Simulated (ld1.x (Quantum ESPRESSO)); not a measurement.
# A TM potential for Os, from input to tests

Task: generate the file, and judge it by its errors in other configurations, its logarithmic derivatives, its ghosts and its cutoff.

The numbers are computed with ld1.x (Quantum ESPRESSO) 7.5 (PBEsol, scalar-relativistic, spin-unpolarised reference atom).

### Step 1. The atom and the settings

Typed settings, in words:

```json
{"element": "osmium (Os, Z = 76)", "type": "norm-conserving Troullier–Martins (Kleinman–Bylander form)", "frozen core": "[Kr] 4d10 4f14", "valence charge": "16", "reference configuration": "5s2 5p6 5d6 6s2 6p0", "partial waves": "5s (bound): rc 1.75 bohr; 5p (bound): rc 1.05 bohr; 5f channel at -0.05 Ry: rc 2.30 bohr; 5d (bound): rc 2.30 bohr", "occupied shells without a wave": "6s", "local potential": "the d channel", "core correction": "not asked for"}
```

The outer shells as boxes (Hund's rule for the drawing; the calculation is spin-unpolarised):

```
[Kr] core
4d [↑↓][↑↓][↑↓][↑↓][↑↓]
4f [↑↓][↑↓][↑↓][↑↓][↑↓][↑↓][↑↓]
5s [↑↓]
5p [↑↓][↑↓][↑↓]
5d [↑↓][↑ ][↑ ][↑ ][↑ ]
6s [↑↓]
6p [  ][  ][  ]
```

The nodes and maxima of the atom's own shells, from an earlier all-electron run, set the scale for the radii.

All-electron outer shells of the reference configuration (PBEsol, scalar-relativistic, ld1.x):

```csv
shell,level (eV),outermost node (bohr),outermost maximum (bohr)
4d,-272.70,0.21,0.44
5s,-91.60,0.51,0.91
4f,-52.02,–,0.40
5p,-50.86,0.55,1.03
5d,-6.29,0.60,1.36
6s,-6.19,1.20,2.48
6p,-1.23,1.44,3.51
```

### Step 2. Generation

Os.in

```
 &input
   title='Os', zed=76., rel=1, dft='PBESOL', iswitch=3,
   config='[Xe] 4f14 5d6 5f-2 6s2 6p0',
   nld=4, rlderiv=2.50, eminld=-9.0, emaxld=5.0, deld=0.04
 /
 &inputp
   pseudotype=2, tm=.true., lloc=2,
   nlcc=.false.,
   file_pseudopw='Os.UPF', file_wfcaegen='ae.wfc', file_wfcncgen='nc.wfc', file_beta='beta', file_chi='chi'
 /
4
5S  1  0   2.00   0.00  1.75  1.75  0.0
5P  2  1   6.00   0.00  1.05  1.05  0.0
5F  4  3  -2.00  -0.05  2.30  2.30  0.0
5D  3  2   6.00   0.00  2.30  2.30  0.0
 &test
   configts(1)='5s2 5p6 5d6 6s2 6p0'
 /
```

Run with:

```bash
$ ld1.x < Os.in > Os.out
```

The output, Os.out (without the banner and most projector matrices):

```text
     Program LD1 v.7.5
     --------------------------- All-electron run ----------------------------

     Os
     scalar relativistic calculation

     atomic number is 76.00
     dft =PBESOL   lsd =0 sic =0 latt =0  beta=0.20 tr2=1.0E-14
     Exchange-correlation= PBESOL
                           (   1   4  10   8   0   0   0)
     mesh =1275 r(mesh) =  98.91557 a.u. xmin = -7.00 dx = 0.01250
     1 Ry =  13.60569312 eV, c = 137.03599908

     n l     nl                  e(Ry)          e(Ha)          e(eV)
     1 0     1S 1( 2.00)     -5428.1758     -2714.0879    -73854.0935
     2 0     2S 1( 2.00)      -945.3856      -472.6928    -12862.6268
     2 1     2P 1( 6.00)      -823.2099      -411.6050    -11200.3415
     3 0     3S 1( 2.00)      -219.9895      -109.9948     -2993.1102
     3 1     3P 1( 6.00)      -184.1242       -92.0621     -2505.1369
     4 0     4S 1( 2.00)       -46.4009       -23.2004      -631.3158
     4 1     4P 1( 6.00)       -34.6380       -17.3190      -471.2743
     3 2     3D 1(10.00)      -144.0654       -72.0327     -1960.1092
     5 0     5S 1( 2.00)        -6.7323        -3.3662       -91.5981
     5 1     5P 1( 6.00)        -3.7382        -1.8691       -50.8611
     4 2     4D 1(10.00)       -20.0430       -10.0215      -272.6991
     4 3     4F 1(14.00)        -3.8235        -1.9118       -52.0217
     5 2     5D 1( 6.00)        -0.4620        -0.2310        -6.2855
     6 0     6S 1( 2.00)        -0.4548        -0.2274        -6.1873
     6 1     6P 1( 0.00)        -0.0906        -0.0453        -1.2329

     final scf error:  2.9E-16 reached in  29 iterations

     Etot =  -34497.821360 Ry,  -17248.910680 Ha, -469366.770842 eV

     Ekin =   38242.691081 Ry,   19121.345541 Ha,  520318.319048 eV
     Encl =  -85517.352213 Ry,  -42758.676107 Ha,-1163522.850902 eV
     Eh   =   13443.271206 Ry,    6721.635603 Ha,  182905.022594 eV
     Exc  =    -666.431434 Ry,    -333.215717 Ha,   -9067.261582 eV

     normalization and overlap integrals

     s(1S/1S) =  1.000000  <r> =   0.0177  <r2> =    0.0004  r(max) =   0.0110
     s(2S/2S) =  1.000000  <r> =   0.0749  <r2> =    0.0066  r(max) =   0.0636
     s(2P/2P) =  1.000000  <r> =   0.0673  <r2> =    0.0055  r(max) =   0.0520
     s(3S/3S) =  1.000000  <r> =   0.1939  <r2> =    0.0430  r(max) =   0.1794
     s(3P/3P) =  1.000000  <r> =   0.1946  <r2> =    0.0439  r(max) =   0.1772
     s(4S/4S) =  1.000000  <r> =   0.4319  <r2> =    0.2106  r(max) =   0.4042
     s(4P/4P) =  1.000000  <r> =   0.4596  <r2> =    0.2402  r(max) =   0.4250
     s(3D/3D) =  1.000000  <r> =   0.1762  <r2> =    0.0364  r(max) =   0.1450
     s(5S/5S) =  1.000000  <r> =   1.0056  <r2> =    1.1355  r(max) =   0.9110
     s(5P/5P) =  1.000000  <r> =   1.1694  <r2> =    1.5497  r(max) =   1.0323
     s(4D/4D) =  1.000000  <r> =   0.4891  <r2> =    0.2769  r(max) =   0.4357
     s(4F/4F) =  1.000000  <r> =   0.5566  <r2> =    0.3823  r(max) =   0.4042
     s(5D/5D) =  1.000000  <r> =   1.8164  <r2> =    3.9945  r(max) =   1.3590
     s(6S/6S) =  1.000000  <r> =   2.9655  <r2> =   10.0668  r(max) =   2.4763
     s(6P/6P) =  1.000000  <r> =   4.6432  <r2> =   25.6773  r(max) =   3.5140

     ------------------------ End of All-electron run ------------------------

     --------------------- Generating NC pseudopotential ---------------------

      Generating local pot.: lloc=2, matching radius rcloc =   2.3000

      Wfc   5S  rcut= 1.767  Using Troullier-Martins method

      Wfc   5P  rcut= 1.045  Using Troullier-Martins method

      Wfc   5F  rcut= 2.326  Using Troullier-Martins method

     ------------------- End of pseudopotential generation -------------------

     [... the all-electron block is printed once more ...]


     Computing logarithmic derivative in   2.49188

       Warning: n=1, l=0 expected 0 nodes, found 1
       Setting wfc to zero for this iteration
       (This warning will only be printed once per wavefunction)

       Warning: n=3, l=1 expected 1 nodes, found 2
       Setting wfc to zero for this iteration
       (This warning will only be printed once per wavefunction)

     Computing logarithmic derivative in   2.49188
     Computing the partial wave expansion
     R is outside the sphere for l=    0 j= 0.00
     R is outside the sphere for l=    1 j= 0.00
       no projector for channel:   2
     R is outside the sphere for l=    3 j= 0.00

     ---------------------- Testing the pseudopotential ----------------------

     Os
     scalar relativistic calculation

     atomic number is 76.00   valence charge is 16.00
     dft =PBESOL   lsd =0 sic =0 latt =0  beta=0.20 tr2=1.0E-14
     mesh =1275 r(mesh) =  98.91557 xmin = -7.00 dx = 0.01250

     n l     nl             e AE (Ry)        e PS (Ry)    De AE-PS (Ry)
     1 0     5S   1( 2.00)       -6.73233       -6.73233       -0.00000
     2 1     5P   1( 6.00)       -3.73822       -3.73828        0.00006
     3 2     5D   1( 6.00)       -0.46198       -0.46198        0.00000
     2 0     6S   1( 2.00)       -0.45476       -0.42266       -0.03210  !
     3 1     6P   1( 0.00)       -0.09062       -0.09062        0.00000

     eps = 3.1E-15  iter =102

     Etot =  -34497.821360 Ry,  -17248.910680 Ha, -469366.770842 eV
     Etotps =  -182.055678 Ry,     -91.027839 Ha,   -2476.993685 eV

     Ekin =      54.495463 Ry,      27.247731 Ha,     741.448546 eV
     Encl =    -366.616380 Ry,    -183.308190 Ha,   -4988.069964 eV
     Ehrt =     148.099972 Ry,      74.049986 Ha,    2015.002776 eV
     Ecxc =     -18.017148 Ry,      -9.008574 Ha,    -245.135786 eV
     Epseu=      -0.017585 Ry,      -0.008793 Ha,      -0.239257 eV

     ---------------------- End of pseudopotential test ----------------------
```

It took 13 s on 1 thread, shared host. This counts the later configuration tests of the new file too.

All-electron and pseudo partial waves u(r) = r·R(r), from the program's wave files:

```csv
r (bohr),5d AE,5d PS,5s AE,5s PS
0.115,0.2449,0.0025,0.3390,0.1892
0.230,-0.1008,0.0194,-0.1059,0.3733
0.345,-0.3609,0.0618,-0.6547,0.5474
0.460,-0.2921,0.1346,-0.2781,0.7061
0.575,-0.0601,0.2357,0.3674,0.8431
0.690,0.1975,0.3560,0.8657,0.9508
0.805,0.4187,0.4820,1.1263,1.0202
0.920,0.5850,0.5990,1.1923,1.0431
1.035,0.6977,0.6949,1.1338,1.0156
1.150,0.7651,0.7625,1.0101,0.9411
1.265,0.7974,0.8001,0.8619,0.8315
1.380,0.8039,0.8108,0.7137,0.7042
1.495,0.7922,0.8001,0.5784,0.5766
1.610,0.7682,0.7748,0.4612,0.4611
1.725,0.7364,0.7406,0.3633,0.3633
1.840,0.6999,0.7019,0.2835,0.2835
1.955,0.6610,0.6617,0.2196,0.2196
2.070,0.6213,0.6214,0.1692,0.1692
2.185,0.5818,0.5818,0.1296,0.1296
2.300,0.5433,0.5433,0.0990,0.0990
2.415,0.5062,0.5062,0.0753,0.0753
2.530,0.4709,0.4709,0.0572,0.0572
2.645,0.4374,0.4374,0.0433,0.0433
2.760,0.4057,0.4057,0.0327,0.0327
2.875,0.3760,0.3760,0.0247,0.0247
2.990,0.3482,0.3482,0.0186,0.0186
```

(Continued in part 2 of 2.)
